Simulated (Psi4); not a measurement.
# GaHCl2O (SMILES [OH][Ga]([Cl])[Cl]) at r2SCAN/def2-SVP

Aim: the energy change on altering one bond length of GaHCl2O at r2SCAN/def2-SVP, from 2 runs. 

Program for the calculation: Psi4 1.11.

18 further runs of the same task are left out: 16 that didn't finish, 2 set aside as unsound or not needed.

## Step 1: The structure to begin with

The species is GaHCl2O (5 atoms), meant as a singlet with charge 0. SMILES: `[OH][Ga]([Cl])[Cl]`. The coordinates come from a PBE0-D4/def2-TZVP relaxation.

Bond lengths: O1–Ga2 1.765 Å, Ga2–Cl3 2.109 Å, Ga2–Cl4 2.123 Å, O1–H5 0.961 Å. Angles: O1–Ga2–Cl3 118.8°, O1–Ga2–Cl4 120.6°, Cl3–Ga2–Cl4 120.6°, Ga2–O1–H5 112.9°.

## Step 2: Energy and forces at r2SCAN/def2-SVP

Input file cl2gaho.xyz:

```xyz
5
Cl2GaHO
O      0.254500     1.354600     0.245900
Ga     0.118500    -0.394500     0.056800
Cl     1.500000    -1.634900     1.057700
Cl    -1.407900    -1.236300    -1.155800
H     -0.415200     1.837400    -0.246000
```

Input file run.py:

```python
import psi4

psi4.set_memory('2200 MB')
psi4.set_num_threads(1)
psi4.set_output_file('psi4.out', False)

with open('cl2gaho.xyz') as f:
    atoms = ''.join(f.readlines()[2:])
m = psi4.geometry('0 1\n' + atoms + 'symmetry c1')

options = {'basis': 'def2-SVP', 'puream': True, 'e_convergence': 1e-09, 'd_convergence': 1e-08, 'scf_type': 'pk', 'dft_radial_points': 99, 'dft_spherical_points': 590}
psi4.set_options(options)

e_tot, wfn = psi4.gradient("r2scan", return_wfn=True)
psi4.oeprop(wfn, "LOWDIN_CHARGES", "QUADRUPOLE", "MAYER_INDICES", title="R2SCAN")
print('gradient / Eh bohr^-1')
print(e_tot.np.round(6))
print(f'energy = {wfn.energy():.10f} Eh')
```

The run is started by

```
$ python run.py
```

psi4.out, cut to the lines that bear on the results:

```text
[...]
  Running in c1 symmetry.
[...]
  Nuclear repulsion =  438.684256215280755
[...]
  Multiplicity = 1
[...]
  Nalpha       = 37
  Nbeta        = 37
[...]
    Number of basis functions: 87
[...]
   @RKS iter   1: -2918.46352798749922   -1.16233e+00   3.06670e-02 ADIIS/DIIS
[...]
   @RKS iter  14: -2920.52842617285205    4.54747e-13   3.00707e-09 DIIS
[...]
    Orbital Energies [Eh]
    ---------------------
    Doubly Occupied:
       1A   -372.007444     2A   -101.177469     3A   -101.176811
       4A    -45.778207     5A    -40.513750     6A    -40.510287
       7A    -40.509056     8A    -18.981895     9A     -9.377497
      10A     -9.376977    11A     -7.125866    12A     -7.125523
      13A     -7.119824    14A     -7.119255    15A     -7.119096
      16A     -7.118395    17A     -5.503719    18A     -3.775378
      19A     -3.768513    20A     -3.765264    21A     -0.959361
      22A     -0.835568    23A     -0.832032    24A     -0.816071
      25A     -0.813710    26A     -0.805159    27A     -0.771154
      28A     -0.759195    29A     -0.485825    30A     -0.418901
      31A     -0.368095    32A     -0.334196    33A     -0.332122
      34A     -0.308206    35A     -0.305786    36A     -0.300880
[...]
  @RKS Final Energy: -2920.52842617285205
   => Energetics <=
    Nuclear Repulsion Energy =            438.6842562152807545
    One-Electron Energy =               -4933.0407921337255175
    Two-Electron Energy =                1714.3677531388273110
    DFT Exchange-Correlation Energy =    -140.5396433932348828
    Empirical Dispersion Energy =           0.0000000000000000
    VV10 Nonlocal Energy =                  0.0000000000000000
    Total Energy =                      -2920.5284261728520505
[...]
  -Total Gradient:
     Atom            X                  Y                   Z
    ------   -----------------  -----------------  -----------------
       1       -0.004899834973     0.002479949049    -0.003637058916
       2        0.000253980527    -0.002481466255     0.000069216343
       3       -0.001740508843     0.001262704614    -0.001276324005
       4        0.001789767775     0.001071520525     0.001429421653
       5        0.004545557425    -0.003288472355     0.003329374119
[...]
 Multipole Moments:
 ------------------------------------------------------------------------------------
     Multipole            Electronic (a.u.)      Nuclear  (a.u.)        Total (a.u.)
 ------------------------------------------------------------------------------------
 L = 1.  Multiply by 2.5417464519 to convert [e a0] to [Debye]
 Dipole X            :          0.1586214           -0.5305625           -0.3719411
 Dipole Y            :         -1.5338569            1.9761843            0.4423274
 Dipole Z            :          0.0475104           -0.3124848           -0.2649745
 Magnitude           :                                                    0.6357713
 L = 2.  Multiply by 1.3450342976 to convert [e a0^2] to [Debye ang]
 Quadrupole XX       :       -293.9082358          258.6811100          -35.2271258
 Quadrupole XY       :         23.0019306          -25.2632485           -2.2613179
[...]
```

The script printed:

```text
gradient / Eh bohr^-1
[[-4.900e-03  2.480e-03 -3.637e-03]
 [ 2.540e-04 -2.481e-03  6.900e-05]
 [-1.741e-03  1.263e-03 -1.276e-03]
 [ 1.790e-03  1.072e-03  1.429e-03]
 [ 4.546e-03 -3.288e-03  3.329e-03]]
energy = -2920.5284261729 Eh
```

It took 25 s on 1 thread of Intel Xeon Platinum 8488C (Sapphire Rapids), shared host; peak memory 0.94 GiB.

## Step 3: The distorted shape: a single-point energy at r2SCAN/def2-SVP

Input file job.dat:

```
memory 2200 mb

molecule molecule1 {
  0 1
  O      0.589329     1.113215     0.491835
  Ga     0.453329    -0.635885     0.302735
  Cl     1.834829    -1.876285     1.303635
  Cl    -1.073071    -1.477685    -0.909865
  H     -0.415200     1.837400    -0.246000
  symmetry c1
}

set {
  basis def2-SVP
  reference rks
  puream true
  e_convergence 1e-09
  d_convergence 1e-08
  scf_type pk
  dft_radial_points 99
  dft_spherical_points 590
}

result, w = energy('r2scan', return_wfn=True)
oeprop(w, 'MAYER_INDICES', 'QUADRUPOLE', 'LOWDIN_CHARGES', title='R2SCAN')
```

The run is started by

```
$ psi4 -i job.dat -o job.out -n 1
```

job.out, cut to the lines that bear on the results:

```text
[...]
  Running in c1 symmetry.
[...]
  Nuclear repulsion =  435.981341025170025
[...]
  Multiplicity = 1
[...]
  Nalpha       = 37
  Nbeta        = 37
[...]
    Number of basis functions: 87
[...]
   @RKS iter   1: -2918.33009078039913   -1.21310e+00   3.07265e-02 DIIS/ADIIS
[...]
   @RKS iter  14: -2920.44385008094150   -8.18545e-12   7.79759e-09 DIIS
[...]
  @RKS Final Energy: -2920.44385008094150
   => Energetics <=
    Nuclear Repulsion Energy =            435.9813410251700247
    One-Electron Energy =               -4928.0105585458122732
    Two-Electron Energy =                1711.9718698921276427
    DFT Exchange-Correlation Energy =    -140.3865024524272656
    Empirical Dispersion Energy =           0.0000000000000000
    VV10 Nonlocal Energy =                  0.0000000000000000
    Total Energy =                      -2920.4438500809415018
[...]
 Multipole Moments:
 ------------------------------------------------------------------------------------
     Multipole            Electronic (a.u.)      Nuclear  (a.u.)        Total (a.u.)
 ------------------------------------------------------------------------------------
 L = 1.  Multiply by 2.5417464519 to convert [e a0] to [Debye]
 Dipole X            :          0.4097391           -0.8605454           -0.4508063
 Dipole Y            :         -1.6547168            2.2140756            0.5593588
 Dipole Z            :          0.2348161           -0.5548603           -0.3200442
 Magnitude           :                                                    0.7864712
 L = 2.  Multiply by 1.3450342976 to convert [e a0^2] to [Debye ang]
 Quadrupole XX       :       -295.3290885          260.2968513          -35.0322372
 Quadrupole XY       :         25.8601508          -28.9758304           -3.1156796
[...]
```

Run time: 21 s. Hardware: 1 thread of Intel Xeon Platinum 8488C (Sapphire Rapids), shared host; peak memory 0.92 GiB.

## Step 4: Summary of results

At r2SCAN/def2-SVP:

| quantity | value |
| --- | --- |
| first shape: total energy | -2920.52843 Eh |
| first shape: dipole moment | 1.62 D |
| first shape: HOMO energy | -8.10 eV |
| first shape: LUMO energy | -2.06 eV |
| first shape: HOMO–LUMO gap | 6.04 eV |
| first shape: largest force on an atom | 0.339 eV/Å |
| distorted shape: total energy | -2920.44385 Eh |
| distorted shape: dipole moment | 2.00 D |
| distorted shape: HOMO energy | -7.82 eV |
| distorted shape: LUMO energy | -3.30 eV |
| distorted shape: HOMO–LUMO gap | 4.52 eV |
| energy change with the O1–H5 bond stretched from 0.961 to 1.442 Å | 2.301 eV |

In words: With the O1–H5 bond stretched from 0.961 to 1.442 Å the energy rises by 2.30 eV (53 kcal/mol). The first shape isn't relaxed at this level, so the change isn't measured from a minimum. The largest force (first shape) is 0.34 eV/Å: the shape isn't a stationary point for this species at this level.
